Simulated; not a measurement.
# BW2: a trial structure relaxed, part 4 of 4

Aim: relax a trial structure of BW2 and see where it ends.

DFT PBE, scalar-relativistic, plane waves, PAW. Earlier steps stand in the parts before.

## Step 5: Relaxation on the finer mesh

The end of the coarse run is made exact in the group found at a tolerance of 0.06 Å and reduced to its primitive cell.

input.yaml reads:

```yaml
crystal:
  lattice:
    - [3.1887359887, 0.0, 0.0]
    - [0.0, 3.1887359887, 0.0]
    - [0.0, 0.0, 7.7499669943]
  atoms:
    - { symbol: B, position: [0.0, 0.5, 0.8641424538] }
    - { symbol: B, position: [0.5, 0.0, 0.1358575462] }
    - { symbol: W, position: [0.0, 0.5, 0.5861853525] }
    - { symbol: W, position: [0.5, 0.0, 0.4138146475] }
    - { symbol: W, position: [0.0, 0.5, 0.1428211861] }
    - { symbol: W, position: [0.5, 0.0, 0.8571788139] }
basis:
  ecutwfc: 420
kpoints:
  mp_grid: { grid: [12, 12, 6] }
hamiltonian:
  xc: pbe
scf:
  occupations: { method: gaussian, width: 0.1 }
output:
  forces: true
  stress: true
  eigenvalues: true
relax:
  adjacent_minimum: "off"
  f_tol: 0.01
  max_steps: 80
  cell: { stress_tol: 0.05 }
```

Command:

```bash
$ dft run input.yaml --threads 1 --pin off --max-ram 2560MiB --backend cpu --events-out ev --progress --plain --runs-dir out
```

What it wrote:

```text
Warning: RAYON_NUM_THREADS=1 ignored (pool sized by the plan → 1); use --threads N
[... 9 set-up lines as earlier in the session ...]
Crystal: 6 atoms, lattice volume = 78.802 Å³
Basis set: ecut = 420 eV, 1545 PW (Γ), exchange–correlation on 48×48×108 points (8 copies of the dense FFT grid, shifted against one another)
Bands: 38, of which v1, the nominal top of the filled ones, is band 31 counted from 1 (30 counted from 0)
[... 2 set-up lines as earlier in the session ...]
k-points: 112 of 864
[... 8 set-up lines as earlier in the session ...]
SCF iter   1: F=—  HF=-41851.273432 eV  |F-HF|=—  |Δ(HF+E_count)|=         —  Δρ=1.25e-2  dr2=3.31e-1  ethr=1.77e-3  ⟨swp⟩=5.1  Hψ=16759  notcnv=0
preconditioner: auto → Kerker (q_TF=auto, 2.621 Å⁻¹)  [metal: Δε(μ)=0.003 eV  Ē_g=5.957 eV  σ=0.100 eV  W_gap=0.02  n_scr=26 (ndim 8)  ℏωp=22.9 eV  f_vac=0.000  D(μ)=3.10/eV (n_scr^D=26)]
SCF iter   2: F=—  HF=-41851.233719 eV  |F-HF|=—  |Δ(HF+E_count)|=   3.97e-2  Δρ=3.76e-3  dr2=9.41e-3  ethr=5.35e-4  ⟨swp⟩=1.5  Hψ=5244  notcnv=0  defer=31
SCF iter   3: F=—  HF=-41851.232601 eV  |F-HF|=—  |Δ(HF+E_count)|=   1.12e-3  Δρ=1.86e-3  dr2=1.91e-3  ethr=1.52e-5  ⟨swp⟩=2.2  Hψ=5434  notcnv=0  defer=31
SCF iter   4: F=—  HF=-41851.232475 eV  |F-HF|=—  |Δ(HF+E_count)|=   1.26e-4  Δρ=2.29e-4  dr2=4.24e-5  ethr=3.08e-6  ⟨swp⟩=2.0  Hψ=5725  notcnv=0  defer=32
SCF iter   5: F=—  HF=-41851.232482 eV  |F-HF|=—  |Δ(HF+E_count)|=   7.42e-6  Δρ=6.10e-5  dr2=2.94e-6  ethr=6.83e-8  ⟨swp⟩=2.0  Hψ=5648  notcnv=0  defer=32
SCF iter   6: F=-41851.232482 eV  HF=-41851.232482 eV  |F-HF|=1.87e-8  |Δ(HF+E_count)|=   4.55e-7  Δρ=1.32e-5  dr2=9.97e-8  ethr=1.61e-10  ⟨swp⟩=8.0  Hψ=19978  notcnv=0
SCF 1 converged in 6 iterations: F = -41851.232482 eV  dr2 = 9.97e-8
relax step   1: F+E_penalty+E_count = -41851.23248195 eV  Δ(F+E_penalty+E_count) = +0.000e0 eV  max|allowed force component| = 2.197e-1 eV/Å  Δτ_max = 0.0000 Å  P = +0.270 GPa  Ω = 78.802 Å³  (6 SCF iters, dr2 threshold 1.00e-7 eV, accepted)
Crystal: 6 atoms, lattice volume = 78.973 Å³
Basis set: ecut = 420 eV, 1555 PW (Γ), exchange–correlation on 48×48×108 points (8 copies of the dense FFT grid, shifted against one another)
[... 2 set-up lines as earlier in the session ...]
iter 1 solved again at ethr=1.69e-4 eV; its pass at ethr=3.10e-3 eV (dr2=1.05e-1 eV) is discarded
SCF iter   1: F=—  HF=-41851.254290 eV  |F-HF|=—  |Δ(HF+E_count)|=         —  Δρ=6.20e-3  dr2=1.02e-1  ethr=1.69e-4  ⟨swp⟩=1.0  Hψ=20254  notcnv=0
preconditioner: auto → Kerker (q_TF=auto, 2.620 Å⁻¹)  [metal: Δε(μ)=0.008 eV  Ē_g=5.903 eV  σ=0.100 eV  W_gap=0.04  n_scr=26 (ndim 8)  ℏωp=22.9 eV  f_vac=0.000  D(μ)=3.58/eV (n_scr^D=30)]
SCF iter   2: F=—  HF=-41851.249308 eV  |F-HF|=—  |Δ(HF+E_count)|=   4.98e-3  Δρ=3.48e-3  dr2=3.53e-2  ethr=1.65e-4  ⟨swp⟩=1.0  Hψ=4256  notcnv=0
SCF iter   3: F=—  HF=-41851.246552 eV  |F-HF|=—  |Δ(HF+E_count)|=   2.76e-3  Δρ=3.54e-4  dr2=4.09e-4  ethr=5.69e-5  ⟨swp⟩=1.3  Hψ=4301  notcnv=0
SCF iter   4: F=—  HF=-41851.246464 eV  |F-HF|=—  |Δ(HF+E_count)|=   8.79e-5  Δρ=8.70e-5  dr2=1.08e-5  ethr=6.60e-7  ⟨swp⟩=2.2  Hψ=5435  notcnv=0
iter 5 did not close the SCF: its close was put off for the readings that it lacked (scf_convergence_deferred on its scf_iter line)
SCF iter   5: F=-41851.246462 eV  HF=-41851.246463 eV  |F-HF|=2.74e-7  |Δ(HF+E_count)|=   1.79e-6  Δρ=1.92e-5  dr2=4.41e-7  ethr=1.74e-8  ⟨swp⟩=2.1  Hψ=5760  notcnv=0
SCF iter   6: F=-41851.246462 eV  HF=-41851.246462 eV  |F-HF|=2.27e-8  |Δ(HF+E_count)|=   1.09e-7  Δρ=4.54e-6  dr2=3.28e-8  ethr=7.12e-10  ⟨swp⟩=3.5  Hψ=15513  notcnv=0
SCF 2 converged in 6 iterations: F = -41851.246462 eV  dr2 = 3.28e-8
relax step   2: F+E_penalty+E_count = -41851.24646237 eV  Δ(F+E_penalty+E_count) = -1.398e-2 eV  max|allowed force component| = 3.927e-1 eV/Å  Δτ_max = 0.0375 Å  P = -1.062 GPa  Ω = 78.973 Å³  energy of the carried Pulay correction = -1.292e-4 eV  (6 SCF iters, dr2 threshold 6.00e-7 eV, accepted)
Crystal: 6 atoms, lattice volume = 78.538 Å³
Basis set: ecut = 420 eV, 1539 PW (Γ), exchange–correlation on 48×48×108 points (8 copies of the dense FFT grid, shifted against one another)
iter 1 solved again at ethr=2.27e-5 eV; its pass at ethr=3.10e-3 eV (dr2=1.41e-2 eV) is discarded
SCF iter   1: F=—  HF=-41851.254758 eV  |F-HF|=—  |Δ(HF+E_count)|=         —  Δρ=2.50e-3  dr2=1.47e-2  ethr=2.27e-5  ⟨swp⟩=2.3  Hψ=19120  notcnv=0
preconditioner: auto → Kerker (q_TF=auto, 2.623 Å⁻¹)  [metal: Δε(μ)=0.003 eV  Ē_g=5.940 eV  σ=0.100 eV  W_gap=0.02  n_scr=26 (ndim 8)  ℏωp=22.9 eV  f_vac=0.000  D(μ)=3.31/eV (n_scr^D=26)]
SCF iter   2: F=—  HF=-41851.253702 eV  |F-HF|=—  |Δ(HF+E_count)|=   1.06e-3  Δρ=1.38e-3  dr2=4.89e-3  ethr=2.27e-5  ⟨swp⟩=1.0  Hψ=4256  notcnv=0
SCF iter   3: F=—  HF=-41851.253155 eV  |F-HF|=—  |Δ(HF+E_count)|=   5.47e-4  Δρ=1.47e-4  dr2=5.13e-5  ethr=7.89e-6  ⟨swp⟩=1.4  Hψ=4327  notcnv=0
SCF iter   4: F=—  HF=-41851.253126 eV  |F-HF|=—  |Δ(HF+E_count)|=   2.90e-5  Δρ=3.49e-5  dr2=2.37e-6  ethr=8.27e-8  ⟨swp⟩=2.0  Hψ=5543  notcnv=0
iter 5 did not close the SCF: its close was put off for the readings that it lacked (scf_convergence_deferred on its scf_iter line)
SCF iter   5: F=-41851.253126 eV  HF=-41851.253126 eV  |F-HF|=1.08e-7  |Δ(HF+E_count)|=   3.32e-7  Δρ=1.11e-5  dr2=1.49e-7  ethr=3.83e-9  ⟨swp⟩=2.0  Hψ=5861  notcnv=0
SCF iter   6: F=-41851.253126 eV  HF=-41851.253126 eV  |F-HF|=3.94e-9  |Δ(HF+E_count)|=   2.81e-8  Δρ=1.97e-6  dr2=5.83e-9  ethr=2.41e-10  ⟨swp⟩=2.6  Hψ=13774  notcnv=0
SCF 3 converged in 6 iterations: F = -41851.253126 eV  dr2 = 5.83e-9
relax step   3: F+E_penalty+E_count = -41851.25312580 eV  Δ(F+E_penalty+E_count) = -6.663e-3 eV  max|allowed force component| = 4.943e-2 eV/Å  Δτ_max = 0.0142 Å  P = +0.666 GPa  Ω = 78.538 Å³  energy of the carried Pulay correction = +2.000e-4 eV  (6 SCF iters, dr2 threshold 6.00e-7 eV, accepted)
Crystal: 6 atoms, lattice volume = 78.792 Å³
iter 1 solved again at ethr=7.70e-7 eV; its pass at ethr=3.10e-3 eV (dr2=4.77e-4 eV) is discarded
SCF iter   1: F=—  HF=-41851.253710 eV  |F-HF|=—  |Δ(HF+E_count)|=         —  Δρ=5.99e-4  dr2=4.69e-4  ethr=7.70e-7  ⟨swp⟩=2.0  Hψ=18967  notcnv=0
preconditioner: auto → Kerker (q_TF=auto, 2.621 Å⁻¹)  [metal: Δε(μ)=0.005 eV  Ē_g=5.920 eV  σ=0.100 eV  W_gap=0.03  n_scr=26 (ndim 8)  ℏωp=22.9 eV  f_vac=0.000  D(μ)=3.34/eV (n_scr^D=26)]
SCF iter   2: F=—  HF=-41851.253633 eV  |F-HF|=—  |Δ(HF+E_count)|=   7.70e-5  Δρ=3.28e-4  dr2=1.53e-4  ethr=7.57e-7  ⟨swp⟩=1.2  Hψ=4326  notcnv=0
SCF iter   3: F=—  HF=-41851.253599 eV  |F-HF|=—  |Δ(HF+E_count)|=   3.41e-5  Δρ=5.21e-5  dr2=7.29e-6  ethr=2.47e-7  ⟨swp⟩=2.1  Hψ=5122  notcnv=0
iter 4 did not close the SCF: its close was put off for the readings that it lacked (scf_convergence_deferred on its scf_iter line)
SCF iter   4: F=-41851.253597 eV  HF=-41851.253598 eV  |F-HF|=3.14e-7  |Δ(HF+E_count)|=   1.66e-6  Δρ=1.47e-5  dr2=3.97e-7  ethr=1.18e-8  ⟨swp⟩=2.0  Hψ=5104  notcnv=0
iter 5 did not close the SCF: its close was put off for the readings that it lacked (scf_convergence_deferred on its scf_iter line)
SCF iter   5: F=-41851.253597 eV  HF=-41851.253597 eV  |F-HF|=1.04e-8  |Δ(HF+E_count)|=   6.32e-8  Δρ=4.29e-6  dr2=1.74e-8  ethr=6.40e-10  ⟨swp⟩=2.0  Hψ=5762  notcnv=0
SCF iter   6: F=-41851.253597 eV  HF=-41851.253597 eV  |F-HF|=1.76e-9  |Δ(HF+E_count)|=   4.93e-9  Δρ=7.91e-7  dr2=2.00e-9  ethr=2.81e-11  ⟨swp⟩=2.3  Hψ=11702  notcnv=0
SCF 4 converged in 6 iterations: F = -41851.253597 eV  dr2 = 2.00e-9
relax step   4: F+E_penalty+E_count = -41851.25359743 eV  Δ(F+E_penalty+E_count) = -4.716e-4 eV  max|allowed force component| = 1.537e-2 eV/Å  Δτ_max = 0.0011 Å  P = -0.259 GPa  Ω = 78.792 Å³  energy of the carried Pulay correction = +7.198e-6 eV  (6 SCF iters, dr2 threshold 6.00e-7 eV, accepted)
Crystal: 6 atoms, lattice volume = 78.709 Å³
iter 1 solved again at ethr=1.54e-7 eV; its pass at ethr=3.10e-3 eV (dr2=9.55e-5 eV) is discarded
SCF iter   1: F=—  HF=-41851.253774 eV  |F-HF|=—  |Δ(HF+E_count)|=         —  Δρ=2.25e-4  dr2=1.02e-4  ethr=1.54e-7  ⟨swp⟩=2.0  Hψ=18974  notcnv=0
preconditioner: auto → Kerker (q_TF=auto, 2.622 Å⁻¹)  [metal: Δε(μ)=0.003 eV  Ē_g=5.927 eV  σ=0.100 eV  W_gap=0.02  n_scr=26 (ndim 8)  ℏωp=22.9 eV  f_vac=0.000  D(μ)=3.34/eV (n_scr^D=26)]
SCF iter   2: F=—  HF=-41851.253750 eV  |F-HF|=—  |Δ(HF+E_count)|=   2.37e-5  Δρ=1.19e-4  dr2=3.14e-5  ethr=1.54e-7  ⟨swp⟩=1.1  Hψ=4281  notcnv=0
SCF iter   3: F=—  HF=-41851.253745 eV  |F-HF|=—  |Δ(HF+E_count)|=   4.79e-6  Δρ=1.67e-5  dr2=7.64e-7  ethr=5.06e-8  ⟨swp⟩=1.8  Hψ=4558  notcnv=0
iter 4 did not close the SCF: its close was put off for the readings that it lacked (scf_convergence_deferred on its scf_iter line)
SCF iter   4: F=-41851.253745 eV  HF=-41851.253745 eV  |F-HF|=2.78e-8  |Δ(HF+E_count)|=   1.86e-7  Δρ=4.72e-6  dr2=3.62e-8  ethr=1.23e-9  ⟨swp⟩=2.1  Hψ=5145  notcnv=0
iter 5 did not close the SCF: its close was put off for the readings that it lacked (scf_convergence_deferred on its scf_iter line)
SCF iter   5: F=-41851.253745 eV  HF=-41851.253745 eV  |F-HF|=1.88e-9  |Δ(HF+E_count)|=   3.88e-9  Δρ=1.58e-6  dr2=2.65e-9  ethr=5.83e-11  ⟨swp⟩=2.0  Hψ=5924  notcnv=0
SCF iter   6: F=-41851.253745 eV  HF=-41851.253745 eV  |F-HF|=5.82e-11  |Δ(HF+E_count)|=  6.18e-10  Δρ=2.12e-7  dr2=1.02e-10  ethr=4.27e-12  ⟨swp⟩=1.1  Hψ=10664  notcnv=0
SCF 5 converged in 6 iterations: F = -41851.253745 eV  dr2 = 1.02e-10
relax step   5: F+E_penalty+E_count = -41851.25374512 eV  Δ(F+E_penalty+E_count) = -1.477e-4 eV  max|allowed force component| = 9.396e-3 eV/Å  Δτ_max = 0.0011 Å  P = +0.008 GPa  Ω = 78.709 Å³  energy of the carried Pulay correction = +7.022e-5 eV  (6 SCF iters, dr2 threshold 3.32e-7 eV, accepted)
[... 1 set-up line as earlier in the session ...]
iter 1 solved again at ethr=5.35e-9 eV; its pass at ethr=3.10e-3 eV (dr2=3.31e-6 eV) is discarded
SCF iter   1: F=—  HF=-41851.253750 eV  |F-HF|=—  |Δ(HF+E_count)|=         —  Δρ=1.01e-4  dr2=3.25e-7  ethr=5.35e-9  ⟨swp⟩=4.0  Hψ=30421  notcnv=0
preconditioner: auto → Kerker (q_TF=auto, 2.622 Å⁻¹)  [metal: Δε(μ)=0.002 eV  Ē_g=5.927 eV  σ=0.100 eV  W_gap=0.01  n_scr=26 (ndim 8)  ℏωp=22.9 eV  f_vac=0.000  D(μ)=3.34/eV (n_scr^D=26)]
SCF iter   2: F=—  HF=-41851.253746 eV  |F-HF|=—  |Δ(HF+E_count)|=   4.19e-6  Δρ=5.15e-5  dr2=8.72e-8  ethr=5.24e-10  ⟨swp⟩=1.0  Hψ=4306  notcnv=0
SCF iter   3: F=—  HF=-41851.253749 eV  |F-HF|=—  |Δ(HF+E_count)|=   3.15e-6  Δρ=1.28e-6  dr2=3.45e-10  ethr=1.41e-10  ⟨swp⟩=2.5  Hψ=7076  notcnv=0
iter 4 did not close the SCF: its close was put off for the readings that it lacked (scf_convergence_deferred on its scf_iter line)
SCF iter   4: F=-41851.253749 eV  HF=-41851.253749 eV  |F-HF|=2.18e-11  |Δ(HF+E_count)|=  2.11e-10  Δρ=1.53e-7  dr2=8.25e-12  ethr=1.00e-12  ⟨swp⟩=2.6  Hψ=7399  notcnv=0
iter 5 did not close the SCF: its close was put off for the readings that it lacked (scf_convergence_deferred on its scf_iter line)
SCF iter   5: F=-41851.253749 eV  HF=-41851.253749 eV  |F-HF|=2.18e-11  |Δ(HF+E_count)|=  7.28e-12  Δρ=2.42e-8  dr2=5.94e-13  ethr=1.00e-12  ⟨swp⟩=1.0  Hψ=4256  notcnv=0
iter 6 did not close the SCF: its close was put off for the readings that it lacked (scf_convergence_deferred on its scf_iter line)
SCF iter   6: F=-41851.253749 eV  HF=-41851.253749 eV  |F-HF|=2.18e-11  |Δ(HF+E_count)|=  1.46e-11  Δρ=4.73e-9  dr2=5.84e-14  ethr=1.00e-12  ⟨swp⟩=1.0  Hψ=4256  notcnv=0
iter 7 did not close the SCF: its close was put off for the readings that it lacked (scf_convergence_deferred on its scf_iter line)
SCF iter   7: F=-41851.253749 eV  HF=-41851.253749 eV  |F-HF|=0.00e0  |Δ(HF+E_count)|=    0.00e0  Δρ=1.71e-9  dr2=4.39e-15  ethr=1.00e-12  ⟨swp⟩=1.0  Hψ=4256  notcnv=0
SCF iter   8: F=-41851.253749 eV  HF=-41851.253749 eV  |F-HF|=2.18e-11  |Δ(HF+E_count)|=  7.28e-12  Δρ=5.07e-10  dr2=1.34e-16  ethr=1.00e-12  ⟨swp⟩=1.1  Hψ=8972  notcnv=0
SCF 6 converged in 8 iterations: F = -41851.253749 eV  dr2 = 1.34e-16
relax step   6: F+E_penalty+E_count = -41851.25374892 eV  Δ(F+E_penalty+E_count) = -3.798e-6 eV  max|allowed force component| = 9.294e-3 eV/Å  Δτ_max = 0.0000 Å  P = +0.009 GPa  Ω = 78.709 Å³  stress off target by 4.62e-2 GPa  SCF on the basis re-selected at this cell (its energy is not comparable with the rows above)  (8 SCF iters)
basis re-selected at this cell: Δ(F+E_penalty+E_count) = -3.798e-6 eV, ΔP = +0.000 GPa vs the last step (what re-selecting the basis moved, of the pressure what is left beyond the Pulay correction that the steps carried, after the strain that the cell walked since its last selection, with what the two solves' SCF thresholds leave and, on support functions, any second-order correction that the steps lacked; it is no measure of the basis error at this ecutwfc). This SCF's stress stands 4.62e-2 GPa from its target on what of the cell is left free (relax.cell.stress_tol is 5.00e-2 GPa) and its largest allowed force component is 9.29e-3 eV/Å (relax.f_tol is 1.00e-2 eV/Å): within both
SCF converged after 8 iterations
Free energy (F): -41851.253749 eV
Harris-Foulkes:  -41851.253749 eV  (|F-HF|=2.18e-11)
Internal energy: -41851.237067 eV  (E = F + TS)
E sigma→0 (E₀):  -41851.245408 eV
Entropy (-TS):   -0.016682 eV (-2.780 meV/atom)
Fermi energy:    19.992057 eV
--- Per-component energies (eV) ---
  E_band       = -398.084097
  E_kinetic    = 1898.966749
  E_local      = -2783.311437  (includes V_loc(G=0)·N_el)
  E_nonlocal   = 26.143353
  E_hartree    = 999.021415
  E_xc         = -1132.553051
  E_vxc        = -1032.110588  (∫ρ·V_xc dr)
  E_paw        = -34407.433026  (= ΣΔE_a)
  E_vpaw       = -505.814758  (= ΣTr[D̂ρ^β])
  E_aug_tail   = -0.000246  (compensation charges beyond the density's cutoff)
  E_ewald      = -6452.070825
  E_smearing   = -0.016682  (= −TS)
  E_closure    = 0.000000  (closes the sum)
  Σ components = -41851.253749   (vs F -41851.253749, Δ=0.00e0)
--- Forces (eV/Å), atoms counted from 1 ---
  atom   1  B      0.00000000    -0.00000000     0.00307143
  atom   2  B     -0.00000000     0.00000000    -0.00307143
  atom   3  W     -0.00000000     0.00000000    -0.00929450
  atom   4  W      0.00000000    -0.00000000     0.00929450
  atom   5  W      0.00000000    -0.00000000     0.00058678
  atom   6  W     -0.00000000     0.00000000    -0.00058678
  max |Σ_I F_I| component: 0.00e0 eV/Å
--- Stress (GPa, compression-positive) ---
       -0.010238      -0.000000       0.000000
       -0.000000      -0.010238      -0.000000
        0.000000      -0.000000       0.046204
  P = ⅓ Tr σ = 0.0086 GPa (0.086 kbar)
--- Band table (eV; the first three rows and the last of 112) ---
  k-point 0: bands = ["-54.5993", "-54.5810", "-53.7074", "-53.5220", "-18.9210", "-18.8231", "-18.8231", "-18.7359", "-18.7359", "-18.7094", "-18.1977", "-18.1327", "-18.1327", "-17.7091", "-17.4421", "-17.4421", "8.2051", "10.1598", "12.8669", "14.9887", "15.0213", "15.9788", "16.3643", "16.9413", "17.0805", "18.2984", "18.2984", "18.9583", "18.9583", "19.1616", "19.1616", "19.5141", "20.4070", "20.6313", "20.7854", "20.8477", "22.5345", "22.5345"]
  k-point 1: bands = ["-54.5993", "-54.5810", "-53.7074", "-53.5220", "-18.9213", "-18.8225", "-18.8225", "-18.7367", "-18.7367", "-18.7098", "-18.1959", "-18.1325", "-18.1325", "-17.7102", "-17.4421", "-17.4421", "8.2510", "10.0763", "12.8351", "15.0629", "15.1088", "15.7948", "16.1550", "17.1475", "17.3718", "18.2917", "18.2917", "18.8141", "18.8141", "19.3858", "19.3858", "19.5443", "20.2821", "20.5554", "20.7908", "20.8893", "22.1880", "22.1880"]
  k-point 2: bands = ["-54.5992", "-54.5810", "-53.7074", "-53.5220", "-18.9219", "-18.8213", "-18.8213", "-18.7381", "-18.7381", "-18.7106", "-18.1922", "-18.1321", "-18.1321", "-17.7126", "-17.4422", "-17.4422", "8.3559", "9.8965", "12.8003", "15.0923", "15.1758", "15.8346", "15.8455", "17.4265", "17.7971", "18.2783", "18.2783", "18.6868", "18.6868", "19.6258", "19.7111", "19.7111", "20.0828", "20.3845", "20.6722", "21.0259", "21.6692", "21.6692"]
  k-point 111: bands = ["-54.5717", "-54.5717", "-53.5972", "-53.5972", "-19.0570", "-19.0570", "-18.9395", "-18.9395", "-18.7526", "-18.7526", "-18.4598", "-18.4598", "-17.9331", "-17.9331", "-17.5024", "-17.5024", "11.0962", "11.0962", "15.0726", "15.0726", "15.3164", "15.3164", "16.1089", "16.1089", "16.6339", "16.6339", "18.6259", "18.6259", "18.8635", "18.8635", "21.5992", "21.5992", "21.9634", "21.9634", "22.7189", "22.7189", "23.5617", "23.5617"]
--- Relaxed structure (5 steps of the walk, 5 accepted, 1 SCFs on fresh bases) ---
  F+E_penalty+E_count = -41851.25374892 eV   max|allowed force component| = 9.294e-3 eV/Å   (the final SCF, on the basis selected at the relaxed cell)
  cell:  # Å, volume = 78.7092 Å³
    - [3.1648944763924525, -1.4324519262785666e-34, -7.377127420334618e-33]
    - [1.4324519262785666e-34, 3.1648944763924525, 5.031487391053465e-33]
    - [-1.7929516342194e-32, 1.2228626437273092e-32, 7.857911015753657]
  atoms:
    - { symbol: B, position: [-5.3320031355826286e-34, 0.5, 0.8659152851060714] }
    - { symbol: B, position: [0.5, 8.552847072295026e-50, 0.13408471489392848] }
    - { symbol: W, position: [2.0563601473335472e-33, 0.5, 0.5891499432051226] }
    - { symbol: W, position: [0.5, -3.4211388289180104e-49, 0.41085005679487746] }
    - { symbol: W, position: [-1.1428417340160284e-33, 0.5, 0.14262535755824501] }
    - { symbol: W, position: [0.5, 6.842277657836021e-49, 0.8573746424417548] }
```

Wall time 5 min (1 thread of Intel Xeon at 2.50GHz (Skylake/Cascade Lake), shared host); peak memory 0.54 GiB.

Step by step:

| step | energy from step 1 (eV/cell) | largest force component (eV/Å) | pressure (GPa) | volume (Å³) |
| --- | --- | --- | --- | --- |
| 1 | 0.0000 | 0.2197 | 0.27 | 78.80 |
| 2 | -0.0140 | 0.3927 | -1.06 | 78.97 |
| 3 | -0.0206 | 0.0494 | 0.67 | 78.54 |
| 4 | -0.0211 | 0.0154 | -0.26 | 78.79 |
| 5 | -0.0213 | 0.0094 | 0.01 | 78.71 |
| 6 | -0.0213 | 0.0093 | 0.01 | 78.71 |

Step 1 is the start. Step 6 repeats the geometry before it on a plane-wave basis chosen anew for that cell, so its energy need not be comparable with the rows above.

|  | before | after | change |
| --- | --- | --- | --- |
| a (Å) | 3.189 | 3.165 | -0.7 % |
| b (Å) | 3.189 | 3.165 | -0.7 % |
| c (Å) | 7.750 | 7.858 | +1.4 % |
| volume (Å³/atom) | 13.13 | 13.12 | -0.1 % |
| shortest distance (Å) | 2.154 | 2.174 | +0.9 % |
| space group (0.01 Å) | P4/nmm | P4/nmm | same |

The run keeps the 16 symmetry operations of the start, so it could not have lowered the symmetry.

## Step 6: Changed: occupations.width 0.01, scf.algorithm density_mixing, preconditioner kerker

input.yaml reads:

```yaml
crystal:
  lattice:
    - [3.1648944764, 0.0, 0.0]
    - [0.0, 3.1648944764, 0.0]
    - [0.0, 0.0, 7.8579110158]
  atoms:
    - { symbol: B, position: [0.0, 0.5, 0.8659152851] }
    - { symbol: B, position: [0.5, 0.0, 0.1340847149] }
    - { symbol: W, position: [0.0, 0.5, 0.5891499432] }
    - { symbol: W, position: [0.5, 0.0, 0.4108500568] }
    - { symbol: W, position: [0.0, 0.5, 0.1426253576] }
    - { symbol: W, position: [0.5, 0.0, 0.8573746424] }
basis:
  ecutwfc: 420
kpoints:
  mp_grid: { grid: [12, 12, 6] }
hamiltonian:
  xc: pbe
scf:
  occupations: { method: gaussian, width: 0.01 }
  algorithm: density_mixing
  mixing: { preconditioner: kerker }
output:
  forces: true
  eigenvalues: true
  stress: true
```

Command:

```bash
$ dft run input.yaml --threads 1 --pin off --max-ram 2560MiB --backend cpu --events-out ev --progress --plain --runs-dir out
```

What it wrote, cut to the lines that bear on the results:

```text
Warning: RAYON_NUM_THREADS=1 ignored (pool sized by the plan → 1); use --threads N
[...]
[... 4 set-up lines as earlier in the session ...]
[...]
Crystal: 6 atoms, lattice volume = 78.709 Å³
[...]
  atom   3  W      0.00000000     0.00000000    -0.05031975
  atom   4  W     -0.00000000     0.00000000     0.05031975
  atom   5  W      0.00000000     0.00000000     0.01714215
  atom   6  W      0.00000000     0.00000000    -0.01714215
[...]
--- Stress (GPa, compression-positive) ---
       -0.025434       0.000000       0.000000
        0.000000      -0.025434       0.000000
        0.000000       0.000000       0.029946
  P = ⅓ Tr σ = -0.0070 GPa (-0.070 kbar)
--- Band table (eV; the first three rows and the last of 112) ---
[...]
```

Run time: 47 s. Hardware: 1 thread of Intel Xeon at 2.50GHz (Skylake/Cascade Lake), shared host; peak memory 0.51 GiB.

| run | ending | energy change | pressure (GPa) | gap (eV) | force (eV/Å) | cycles | time |
| --- | --- | --- | --- | --- | --- | --- | --- |
| step 5 | converged | 0 | 0.0 | 0.00 | 0.01 | - | 5 min |
| variant | converged | 0.0 meV/atom (σ→0) | 0.0 | 0.00 | 0.05 | 7 | 47 s |

Changing the smearing, solver and mixing moves the energy by 0.0 meV/atom (σ→0 values), and the largest force goes from 0.01 to 0.05 eV/Å.

## Step 7: Outcome

This closing draws on all 4 parts. Changes of volume or cell count from the first structure of part 1.

| quantity | value |
| --- | --- |
| symmetry at the end (tolerance 0.05 Å) | space group P4/nmm (No. 129) |
| conventional cell | a = 3.165 Å, b = 3.165 Å, c = 7.858 Å, α = 90.00°, β = 90.00°, γ = 90.00° |
| volume | 13.12 Å³/atom |
| energy over the elements | -0.02 eV/atom |
| gap on the mesh | none (metal) |

The symmetry goes from space group Pmmn (No. 59) to space group P4/nmm (No. 129), and the volume per atom shrinks by 19.2 % from the first guess. The formation energy of this structure is too near zero to say whether it is bound against the elements. No finished test with a distortion of lower symmetry is shown, so the end may be a saddle point. The runs treat W without spin-orbit coupling.
